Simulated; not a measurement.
# NaH₁₀O₅+: geometry at several levels

The task, for NaH₁₀O₅+: geometry at several levels. Charge +1.

Method: the levels named in each step.

### Step 1. The structure to begin with

Bond lengths (14 of 15 bonds, heavy atoms first): O1–Na6 2.199 Å, O2–Na6 2.166 Å, O3–Na6 2.148 Å, O4–Na6 2.212 Å, O5–Na6 2.128 Å, O1–H7 0.961 Å, O1–H8 0.961 Å, O2–H9 0.961 Å, O2–H10 0.961 Å, O3–H11 0.961 Å, O3–H12 0.961 Å, O4–H13 0.961 Å, O4–H14 0.961 Å, O5–H15 0.961 Å. Angles (14 of 25 angles, heavy atoms first): O1–Na6–O2 90.8°, O1–Na6–O3 90.8°, O1–Na6–O4 178.7°, O1–Na6–O5 89.7°, O2–Na6–O3 115.2°, O2–Na6–O4 89.2°, O2–Na6–O5 123.2°, O3–Na6–O4 90.4°, O3–Na6–O5 121.5°, O4–Na6–O5 89.3°, Na6–O1–H7 128.7°, Na6–O1–H8 125.9°, Na6–O2–H9 127.5°, Na6–O2–H10 127.8°.

As a file:

```xyz
16

O    -0.1812    1.1644   -1.8682
O    -1.8930    0.7513    0.6913
O    -0.0509   -1.8306   -1.1010
O     0.2470   -1.1005    1.8917
O     1.8644    1.0031    0.3901
Na    0.0216    0.0151   -0.0045
H    -0.1396    0.8509   -2.7759
H    -0.4706    2.0782   -1.9384
H    -2.7661    0.4873    0.3880
H    -2.0589    1.4553    1.3243
H    -0.7343   -2.5005   -1.0144
H     0.5940   -2.2183   -1.6987
H     0.8614   -1.8144    2.0834
H    -0.3086   -1.0385    2.6734
H     2.3724    1.5623   -0.2039
H     2.3749    0.9867    1.2042
```

### Step 2. A rough first relaxation, PBE-D4/def2-SVP

The input, input.yaml:

```yaml
crystal:
  periodic: [false, false, false]
  atoms:
    - { symbol: O, position_ang: [-0.18117, 1.16441, -1.86825] }
    - { symbol: O, position_ang: [-1.89303, 0.7513, 0.69126] }
    - { symbol: O, position_ang: [-0.05093, -1.83059, -1.10096] }
    - { symbol: O, position_ang: [0.24699, -1.10047, 1.89165] }
    - { symbol: O, position_ang: [1.86443, 1.00315, 0.39014] }
    - { symbol: Na, position_ang: [0.02162, 0.01511, -0.00451] }
    - { symbol: H, position_ang: [-0.13955, 0.85092, -2.77595] }
    - { symbol: H, position_ang: [-0.47062, 2.07816, -1.93842] }
    - { symbol: H, position_ang: [-2.76607, 0.48731, 0.38802] }
    - { symbol: H, position_ang: [-2.05886, 1.45534, 1.32426] }
    - { symbol: H, position_ang: [-0.73432, -2.50048, -1.01443] }
    - { symbol: H, position_ang: [0.59405, -2.21831, -1.69871] }
    - { symbol: H, position_ang: [0.86143, -1.81436, 2.08336] }
    - { symbol: H, position_ang: [-0.30856, -1.03853, 2.67342] }
    - { symbol: H, position_ang: [2.37236, 1.56228, -0.20393] }
    - { symbol: H, position_ang: [2.37489, 0.98665, 1.20422] }
total_charge: 1
basis:
  gaussian: { orbitals: def2-SVP }
hamiltonian:
  xc: pbe
  dispersion: d4
relax:
  f_tol: 0.03
  max_steps: 200
```

Launch:

```sh
$ dft run input.yaml --threads 4 --pin off --max-ram 10240MiB --backend cpu --events-out ev --progress --plain --runs-dir out
```

Output (excerpt; [...] marks lines left out):

```text
Warning: RAYON_NUM_THREADS=4 ignored (pool sized by the plan → 4); use --threads N
[...]
Functional definition: PBE
[...]
1470 factors; their error is unknown
[...]
mean field -14788.28017397 eV, -543.4592725371 hartree, gradient 3.8e-5 eV, S^2 0.000000; 0 other end points of the search recorded, 0 dependent functions left out
[...]
reference -14788.28023508 eV, -543.4592747829 hartree; 30, 30 occupied and 105, 105 virtual orbitals, 1470 factors
relax step   1: F+E_penalty+E_count = -14788.46391481 eV  Δ(F+E_penalty+E_count) = +0.000e0 eV  max|allowed force component| = 6.329e-1 eV/Å  Δτ_max = 0.0000 Å  (26 SCF iters, accepted)
[...]
Atom 8 at    -2.365735     1.388239     1.171460 Å, force     0.008525     0.003808     0.005352 eV/Å
Atom 9 at    -1.252195     1.863318     2.124526 Å, force    -0.008308    -0.010387    -0.009358 eV/Å
Atom 10 at     0.356965    -2.494395    -1.586466 Å, force     0.009549     0.012718    -0.003384 eV/Å
Atom 11 at     1.583391    -1.680052    -2.042296 Å, force    -0.020955    -0.004914     0.008483 eV/Å
Atom 12 at    -0.511718    -2.205808     2.193913 Å, force    -0.001316     0.003701     0.000444 eV/Å
Atom 13 at    -1.155503    -0.785233     2.081407 Å, force     0.017267    -0.009747    -0.003064 eV/Å
Atom 14 at     2.338907     1.975180     0.075711 Å, force     0.000715     0.000394     0.000113 eV/Å
Atom 15 at     2.766112     0.836906     1.020776 Å, force    -0.001688     0.000892    -0.001001 eV/Å
Dipole moment:     0.199810     0.109116     0.041538 e Å
```

Run time: 41 s. Hardware: 4 threads of Intel Xeon Platinum 8488C (Sapphire Rapids), shared host; peak memory 0.2 GiB.

Relaxation path:

```
step  E - E(step 1) (eV)  largest force component (eV/Å)
   1              0.0000                          0.6329
   2             -0.1630                          0.6294
   3             -0.2321                          0.1397
   4             -0.2369                          0.0583
   5             -0.2402                          0.1703
   6             -0.2441                          0.1795
   7             -0.2493                          0.3870
   8             -0.2563                          0.3333
   9             -0.2603                          0.5730
  10             -0.2857                          0.1550
  11             -0.2909                          0.1235
  12             -0.2949                          0.5827
  13             -0.2733                          1.0860
  14             -0.3170                          0.0744
  15             -0.3206                          0.0167
  16             -0.3187                          0.3795
  17             -0.3231                          0.1000
  18             -0.3245                          0.1932
  19             -0.3263                          0.2555
  20             -0.3292                          0.1946
  21             -0.3321                          0.1958
  22             -0.3343                          0.1532
  23             -0.3367                          0.1595
  24             -0.3383                          0.0756
  25             -0.3395                          0.0727
  26             -0.3398                          0.1060
  27             -0.3407                          0.0609
  28             -0.3411                          0.0516
  29             -0.3418                          0.0041
  30             -0.3422                          0.0272
  31             -0.3424                          0.0425
  32             -0.3426                          0.0469
  33             -0.3429                          0.0361
  34             -0.3431                          0.0210
```

Step 1 is the start. Steps 13, 16 were tried and not accepted.

Before: Bond lengths (14 of 15 bonds, heavy atoms first): O1–Na6 2.199 Å, O2–Na6 2.166 Å, O3–Na6 2.148 Å, O4–Na6 2.212 Å, O5–Na6 2.128 Å, O1–H7 0.961 Å, O1–H8 0.961 Å, O2–H9 0.961 Å, O2–H10 0.961 Å, O3–H11 0.961 Å, O3–H12 0.961 Å, O4–H13 0.961 Å, O4–H14 0.961 Å, O5–H15 0.961 Å. Angles (14 of 25 angles, heavy atoms first): O1–Na6–O2 90.8°, O1–Na6–O3 90.8°, O1–Na6–O4 178.7°, O1–Na6–O5 89.7°, O2–Na6–O3 115.2°, O2–Na6–O4 89.2°, O2–Na6–O5 123.2°, O3–Na6–O4 90.4°, O3–Na6–O5 121.5°, O4–Na6–O5 89.3°, Na6–O1–H7 128.7°, Na6–O1–H8 125.9°, Na6–O2–H9 127.5°, Na6–O2–H10 127.8°.

After: Bond lengths (14 of 15 bonds, heavy atoms first): O1–Na6 2.264 Å, O2–Na6 2.423 Å, O3–Na6 2.425 Å, O4–Na6 2.263 Å, O5–Na6 2.263 Å, O1–H7 0.981 Å, O1–H8 0.973 Å, O2–H9 0.977 Å, O2–H10 0.976 Å, O3–H11 0.977 Å, O3–H12 0.977 Å, O4–H13 0.973 Å, O4–H14 0.982 Å, O5–H15 0.975 Å. Angles (14 of 25 angles, heavy atoms first): O1–Na6–O2 97.6°, O1–Na6–O3 70.8°, O1–Na6–O4 130.5°, O1–Na6–O5 114.8°, O2–Na6–O3 153.0°, O2–Na6–O4 70.9°, O2–Na6–O5 103.5°, O3–Na6–O4 97.6°, O3–Na6–O5 103.5°, O4–Na6–O5 114.8°, Na6–O1–H7 94.8°, Na6–O1–H8 157.9°, Na6–O2–H9 119.1°, Na6–O2–H10 124.3°.

### Step 3. Relaxation, HF/STO-3G

The input, input.yaml:

```yaml
crystal:
  periodic: [false, false, false]
  atoms:
    - { symbol: O, position_ang: [-0.9069528, 0.610354, -1.92871294] }
    - { symbol: O, position_ang: [-1.48490622, 1.13932747, 1.51203588] }
    - { symbol: O, position_ang: [0.6866546, -1.57867668, -1.66903288] }
    - { symbol: O, position_ang: [-0.54857486, -1.41239194, 1.63227206] }
    - { symbol: O, position_ang: [2.03725287, 1.12221236, 0.43925135] }
    - { symbol: Na, position_ang: [0.08841444, 0.04931426, 0.02571813] }
    - { symbol: H, position_ang: [-0.53691222, -0.1476691, -2.4296187] }
    - { symbol: H, position_ang: [-1.36254019, 1.17126496, -2.57977411] }
    - { symbol: H, position_ang: [-2.36573453, 1.38823906, 1.17146034] }
    - { symbol: H, position_ang: [-1.25219477, 1.86331817, 2.12452642] }
    - { symbol: H, position_ang: [0.3569648, -2.49439539, -1.5864657] }
    - { symbol: H, position_ang: [1.58339091, -1.68005238, -2.04229636] }
    - { symbol: H, position_ang: [-0.51171799, -2.20580765, 2.1939126] }
    - { symbol: H, position_ang: [-1.15550329, -0.78523296, 2.08140653] }
    - { symbol: H, position_ang: [2.33890747, 1.97517994, 0.07571134] }
    - { symbol: H, position_ang: [2.76611178, 0.83690586, 1.02077604] }
total_charge: 1
basis:
  gaussian: { orbitals: STO-3G }
hamiltonian:
  xc: hf
relax:
  f_tol: 0.004
  max_steps: 150
```

Launch:

```sh
$ dft run input.yaml --threads 4 --pin off --max-ram 10240MiB --backend cpu --events-out ev --progress --plain --runs-dir out
```

Output:

```text
Warning: RAYON_NUM_THREADS=4 ignored (pool sized by the plan → 4); use --threads N
The last accepted step is kept in <dir> (removed where the run ends without a failure and the disk answers)
Engine: dft, x86_64-unknown-linux-gnu
Functional definition: HF
  exchange = exact_x
  correlation = 0
593 factors; integrals over basis functions are off by at most 3.7e-5 eV
mean field evaluation 1: about -14546.7377 eV, gradient 4.5e1 eV
mean field evaluation 2: about -14546.8472 eV, gradient 4.5e1 eV
mean field evaluation 4: about -14553.3323 eV, gradient 1.1e0 eV
mean field evaluation 8: about -14553.3337 eV, gradient 2.9e-4 eV
mean field -14553.33373185 eV, -534.8251500417 hartree, gradient 1.4e-5 eV, S^2 0.000000; 0 other end points of the search recorded, 0 dependent functions left out
the calculation of the forces begins
reference -14553.33373185 eV, -534.8251500417 hartree; 30, 30 occupied and 14, 14 virtual orbitals, 593 factors
relax step   1: F+E_penalty+E_count = -14553.33373185 eV  Δ(F+E_penalty+E_count) = +0.000e0 eV  max|allowed force component| = 1.837e0 eV/Å  Δτ_max = 0.0000 Å  (24 SCF iters, accepted)
these checks for a lower state are left out or cut short: starts, cluster_reference, orbital_swaps, neighbouring_geometries, increment
593 factors; integrals over basis functions are off by at most 5.9e-5 eV
mean field evaluation 16: about -14553.9873 eV, gradient 9.6e-6 eV
mean field -14553.98730428 eV, -534.8491683852 hartree, gradient 1.1e-5 eV, S^2 0.000000; 0 other end points of the search recorded, 0 dependent functions left out
the calculation of the forces begins
reference -14553.98730428 eV, -534.8491683852 hartree; 30, 30 occupied and 14, 14 virtual orbitals, 593 factors
relax step   2: F+E_penalty+E_count = -14553.98730428 eV  Δ(F+E_penalty+E_count) = -6.536e-1 eV  max|allowed force component| = 4.907e-1 eV/Å  Δτ_max = 0.1925 Å  (22 SCF iters, accepted)
these checks for a lower state are left out or cut short: starts, cluster_reference, orbital_swaps, neighbouring_geometries, increment
595 factors; integrals over basis functions are off by at most 8.0e-5 eV
mean field -14554.18559541 eV, -534.8564554499 hartree, gradient 9.4e-6 eV, S^2 0.000000; 0 other end points of the search recorded, 0 dependent functions left out
the calculation of the forces begins
reference -14554.18559541 eV, -534.8564554499 hartree; 30, 30 occupied and 14, 14 virtual orbitals, 595 factors
relax step   3: F+E_penalty+E_count = -14554.18559541 eV  Δ(F+E_penalty+E_count) = -1.983e-1 eV  max|allowed force component| = 7.229e-1 eV/Å  Δτ_max = 0.1927 Å  (22 SCF iters, accepted)
[... from here on, the SCF cycles and remarks between the steps are left out ...]
relax step   4: F+E_penalty+E_count = -14554.24979576 eV  Δ(F+E_penalty+E_count) = -6.420e-2 eV  max|allowed force component| = 5.085e-1 eV/Å  Δτ_max = 0.1339 Å  (22 SCF iters, accepted)
relax step   5: F+E_penalty+E_count = -14554.31233909 eV  Δ(F+E_penalty+E_count) = -6.254e-2 eV  max|allowed force component| = 7.543e-2 eV/Å  Δτ_max = 0.2000 Å  (27 SCF iters, accepted)
relax step   6: F+E_penalty+E_count = -14554.31638540 eV  Δ(F+E_penalty+E_count) = -4.046e-3 eV  max|allowed force component| = 9.753e-2 eV/Å  Δτ_max = 0.0325 Å  (21 SCF iters, accepted)
relax step   7: F+E_penalty+E_count = -14554.28458266 eV  Δ(F+E_penalty+E_count) = +3.180e-2 eV  max|allowed force component| = 1.199e0 eV/Å  Δτ_max = 0.1564 Å  (27 SCF iters, rejected (line search))
relax step   8: F+E_penalty+E_count = -14554.32434743 eV  Δ(F+E_penalty+E_count) = -7.962e-3 eV  max|allowed force component| = 3.899e-2 eV/Å  Δτ_max = 0.0782 Å  (23 SCF iters, accepted)
relax step   9: F+E_penalty+E_count = -14554.32064615 eV  Δ(F+E_penalty+E_count) = +3.701e-3 eV  max|allowed force component| = 7.221e-1 eV/Å  Δτ_max = 0.0981 Å  (23 SCF iters, rejected (line search))
relax step  10: F+E_penalty+E_count = -14554.32830419 eV  Δ(F+E_penalty+E_count) = -3.957e-3 eV  max|allowed force component| = 3.905e-2 eV/Å  Δτ_max = 0.0491 Å  (22 SCF iters, accepted)
relax step  11: F+E_penalty+E_count = -14554.33069862 eV  Δ(F+E_penalty+E_count) = -2.394e-3 eV  max|allowed force component| = 1.927e-1 eV/Å  Δτ_max = 0.0481 Å  (22 SCF iters, accepted)
relax step  12: F+E_penalty+E_count = -14554.33245739 eV  Δ(F+E_penalty+E_count) = -1.759e-3 eV  max|allowed force component| = 2.853e-1 eV/Å  Δτ_max = 0.0562 Å  (22 SCF iters, accepted)
relax step  13: F+E_penalty+E_count = -14554.33466382 eV  Δ(F+E_penalty+E_count) = -2.206e-3 eV  max|allowed force component| = 1.336e-1 eV/Å  Δτ_max = 0.0328 Å  (22 SCF iters, accepted)
relax step  14: F+E_penalty+E_count = -14554.33902348 eV  Δ(F+E_penalty+E_count) = -4.360e-3 eV  max|allowed force component| = 1.441e-2 eV/Å  Δτ_max = 0.0807 Å  (23 SCF iters, accepted)
relax step  15: F+E_penalty+E_count = -14554.33863428 eV  Δ(F+E_penalty+E_count) = +3.892e-4 eV  max|allowed force component| = 8.827e-2 eV/Å  Δτ_max = 0.0049 Å  (24 SCF iters, rejected (line search))
relax step  16: F+E_penalty+E_count = -14554.33913687 eV  Δ(F+E_penalty+E_count) = -1.134e-4 eV  max|allowed force component| = 8.308e-3 eV/Å  Δτ_max = 0.0024 Å  (23 SCF iters, accepted)
relax step  17: F+E_penalty+E_count = -14554.34094022 eV  Δ(F+E_penalty+E_count) = -1.803e-3 eV  max|allowed force component| = 5.264e-3 eV/Å  Δτ_max = 0.0542 Å  (22 SCF iters, accepted)
relax step  18: F+E_penalty+E_count = -14554.32085188 eV  Δ(F+E_penalty+E_count) = +2.009e-2 eV  max|allowed force component| = 7.724e-1 eV/Å  Δτ_max = 0.1467 Å  (27 SCF iters, rejected (line search))
relax step  19: F+E_penalty+E_count = -14554.34209029 eV  Δ(F+E_penalty+E_count) = -1.150e-3 eV  max|allowed force component| = 3.928e-3 eV/Å  Δτ_max = 0.0424 Å  (21 SCF iters, accepted)
relax step  20: F+E_penalty+E_count = -14554.34157914 eV  Δ(F+E_penalty+E_count) = +5.112e-4 eV  max|allowed force component| = 2.166e-1 eV/Å  Δτ_max = 0.0731 Å  (22 SCF iters, rejected (line search))
relax step  21: F+E_penalty+E_count = -14554.34282219 eV  Δ(F+E_penalty+E_count) = -7.319e-4 eV  max|allowed force component| = 5.703e-2 eV/Å  Δτ_max = 0.0355 Å  (21 SCF iters, accepted)
relax step  22: F+E_penalty+E_count = -14554.34311307 eV  Δ(F+E_penalty+E_count) = -2.909e-4 eV  max|allowed force component| = 8.814e-2 eV/Å  Δτ_max = 0.0367 Å  (21 SCF iters, accepted)
relax step  23: F+E_penalty+E_count = -14554.34345355 eV  Δ(F+E_penalty+E_count) = -3.405e-4 eV  max|allowed force component| = 5.735e-2 eV/Å  Δτ_max = 0.0077 Å  (23 SCF iters, accepted)
relax step  24: F+E_penalty+E_count = -14554.34315447 eV  Δ(F+E_penalty+E_count) = +2.991e-4 eV  max|allowed force component| = 1.151e-1 eV/Å  Δτ_max = 0.0196 Å  (22 SCF iters, rejected (line search))
relax step  25: F+E_penalty+E_count = -14554.34365197 eV  Δ(F+E_penalty+E_count) = -1.984e-4 eV  max|allowed force component| = 4.011e-3 eV/Å  Δτ_max = 0.0094 Å  (22 SCF iters, accepted)
relax step  26: F+E_penalty+E_count = -14554.34381056 eV  Δ(F+E_penalty+E_count) = -1.586e-4 eV  max|allowed force component| = 1.289e-2 eV/Å  Δτ_max = 0.0198 Å  (21 SCF iters, accepted)
relax step  27: F+E_penalty+E_count = -14554.34385672 eV  Δ(F+E_penalty+E_count) = -4.616e-5 eV  max|allowed force component| = 3.183e-2 eV/Å  Δτ_max = 0.0274 Å  (22 SCF iters, accepted)
relax step  28: F+E_penalty+E_count = -14554.34390044 eV  Δ(F+E_penalty+E_count) = -4.372e-5 eV  max|allowed force component| = 7.524e-3 eV/Å  Δτ_max = 0.0056 Å  (23 SCF iters, accepted)
these checks for a lower state are left out or cut short: starts, cluster_reference, orbital_swaps, neighbouring_geometries, increment
601 factors; integrals over basis functions are off by at most 9.0e-5 eV
mean field -14554.34390880 eV, -534.8622733598 hartree, gradient 2.1e-5 eV, S^2 0.000000; 0 other end points of the search recorded, 0 dependent functions left out
the calculation of the forces begins
reference -14554.34390880 eV, -534.8622733598 hartree; 30, 30 occupied and 14, 14 virtual orbitals, 601 factors
relax step  29: F+E_penalty+E_count = -14554.34390880 eV  Δ(F+E_penalty+E_count) = -8.360e-6 eV  max|allowed force component| = 1.614e-3 eV/Å  Δτ_max = 0.0036 Å  (23 SCF iters, accepted)
601 factors; integrals over basis functions are off by at most 9.0e-5 eV
mean field evaluation 224: about -14554.3439 eV, gradient 4.4e-4 eV
mean field -14554.34390880 eV, -534.8622733598 hartree, gradient 2.1e-5 eV, S^2 0.000000; 1 other end points of the search recorded, 0 dependent functions left out
the calculation of the forces begins
reference -14554.34390880 eV, -534.8622733598 hartree; 30, 30 occupied and 14, 14 virtual orbitals, 601 factors
Total energy: -14554.34390880 eV, -534.8622733598 hartree
Atom 0 at    -1.090063     0.764084    -1.646981 Å, force     0.000425     0.001263     0.000057 eV/Å
Atom 1 at    -1.331157     1.118184     1.200790 Å, force    -0.000054     0.000244    -0.000403 eV/Å
Atom 2 at     0.654106    -1.500202    -1.324301 Å, force    -0.000594    -0.000670    -0.000165 eV/Å
Atom 3 at    -0.424719    -1.603195     1.337154 Å, force     0.001273     0.000137     0.000258 eV/Å
Atom 4 at     1.708601     0.984869     0.377329 Å, force     0.000446    -0.000757     0.001301 eV/Å
Atom 5 at    -0.064456    -0.036643    -0.006245 Å, force     0.000006     0.000052     0.000045 eV/Å
Atom 6 at    -1.235956     0.132845    -2.387041 Å, force    -0.000261    -0.001144    -0.000564 eV/Å
Atom 7 at    -0.782293     1.568536    -2.122955 Å, force    -0.000036     0.000144     0.000415 eV/Å
Atom 8 at    -2.153478     1.425743     0.756872 Å, force     0.000353     0.000105     0.000296 eV/Å
Atom 9 at    -1.013446     1.941429     1.636300 Å, force    -0.000591    -0.000215     0.000003 eV/Å
Atom 10 at     0.365069    -2.416833    -1.114690 Å, force     0.000864     0.000585    -0.000304 eV/Å
Atom 11 at     1.611832    -1.625013    -1.512647 Å, force    -0.000577    -0.000168     0.000338 eV/Å
Atom 12 at     0.220383    -1.859633     2.034701 Å, force     0.000777    -0.000177    -0.000400 eV/Å
Atom 13 at    -1.255324    -1.505805     1.854935 Å, force    -0.001614     0.000218     0.000304 eV/Å
Atom 14 at     2.315371     1.417146    -0.263119 Å, force     0.000215     0.000181     0.000089 eV/Å
Atom 15 at     2.208189     1.046375     1.221070 Å, force    -0.000632     0.000202    -0.001271 eV/Å
Dipole moment:     0.402037     0.188454     0.068965 e Å
```

Run time: 11 s. Hardware: 4 threads of Intel Xeon Platinum 8488C (Sapphire Rapids), shared host; peak memory 0.11 GiB.

Step by step:

```
step  energy from step 1 (eV)  largest force component (eV/Å)
   1                   0.0000                          1.8369
   2                  -0.6536                          0.4907
   3                  -0.8519                          0.7229
   4                  -0.9161                          0.5084
   5                  -0.9786                          0.0754
   6                  -0.9827                          0.0975
   7                  -0.9509                          1.1994
   8                  -0.9906                          0.0390
   9                  -0.9869                          0.7221
  10                  -0.9946                          0.0390
  11                  -0.9970                          0.1927
  12                  -0.9987                          0.2853
  13                  -1.0009                          0.1336
  14                  -1.0053                          0.0144
  15                  -1.0049                          0.0883
  16                  -1.0054                          0.0083
  17                  -1.0072                          0.0053
  18                  -0.9871                          0.7724
  19                  -1.0084                          0.0039
  20                  -1.0078                          0.2166
  21                  -1.0091                          0.0570
  22                  -1.0094                          0.0881
  23                  -1.0097                          0.0574
  24                  -1.0094                          0.1151
  25                  -1.0099                          0.0040
  26                  -1.0101                          0.0129
  27                  -1.0101                          0.0318
  28                  -1.0102                          0.0075
  29                  -1.0102                          0.0016
```

Step 1 is the start. Steps 7, 9, 15, 18, 20, 24 were tried and not accepted.

Before: Bond lengths (14 of 15 bonds, heavy atoms first): O1–Na6 2.264 Å, O2–Na6 2.423 Å, O3–Na6 2.425 Å, O4–Na6 2.263 Å, O5–Na6 2.263 Å, O1–H7 0.981 Å, O1–H8 0.973 Å, O2–H9 0.977 Å, O2–H10 0.976 Å, O3–H11 0.977 Å, O3–H12 0.977 Å, O4–H13 0.973 Å, O4–H14 0.982 Å, O5–H15 0.975 Å. Angles (14 of 25 angles, heavy atoms first): O1–Na6–O2 97.6°, O1–Na6–O3 70.8°, O1–Na6–O4 130.5°, O1–Na6–O5 114.8°, O2–Na6–O3 153.0°, O2–Na6–O4 70.9°, O2–Na6–O5 103.5°, O3–Na6–O4 97.6°, O3–Na6–O5 103.5°, O4–Na6–O5 114.8°, Na6–O1–H7 94.8°, Na6–O1–H8 157.9°, Na6–O2–H9 119.1°, Na6–O2–H10 124.3°.

After: Bond lengths (14 of 15 bonds, heavy atoms first): O1–Na6 2.094 Å, O2–Na6 2.096 Å, O3–Na6 2.097 Å, O4–Na6 2.095 Å, O5–Na6 2.082 Å, O1–H7 0.984 Å, O1–H8 0.984 Å, O2–H9 0.984 Å, O2–H10 0.984 Å, O3–H11 0.984 Å, O3–H12 0.984 Å, O4–H13 0.984 Å, O4–H14 0.984 Å, O5–H15 0.982 Å. Angles (14 of 25 angles, heavy atoms first): O1–Na6–O2 86.8°, O1–Na6–O3 86.7°, O1–Na6–O4 134.8°, O1–Na6–O5 112.0°, O2–Na6–O3 162.5°, O2–Na6–O4 86.5°, O2–Na6–O5 97.9°, O3–Na6–O4 86.6°, O3–Na6–O5 99.6°, O4–Na6–O5 113.3°, Na6–O1–H7 114.6°, Na6–O1–H8 122.6°, Na6–O2–H9 114.7°, Na6–O2–H10 121.4°.

(Part 1 of 2 ends here.)
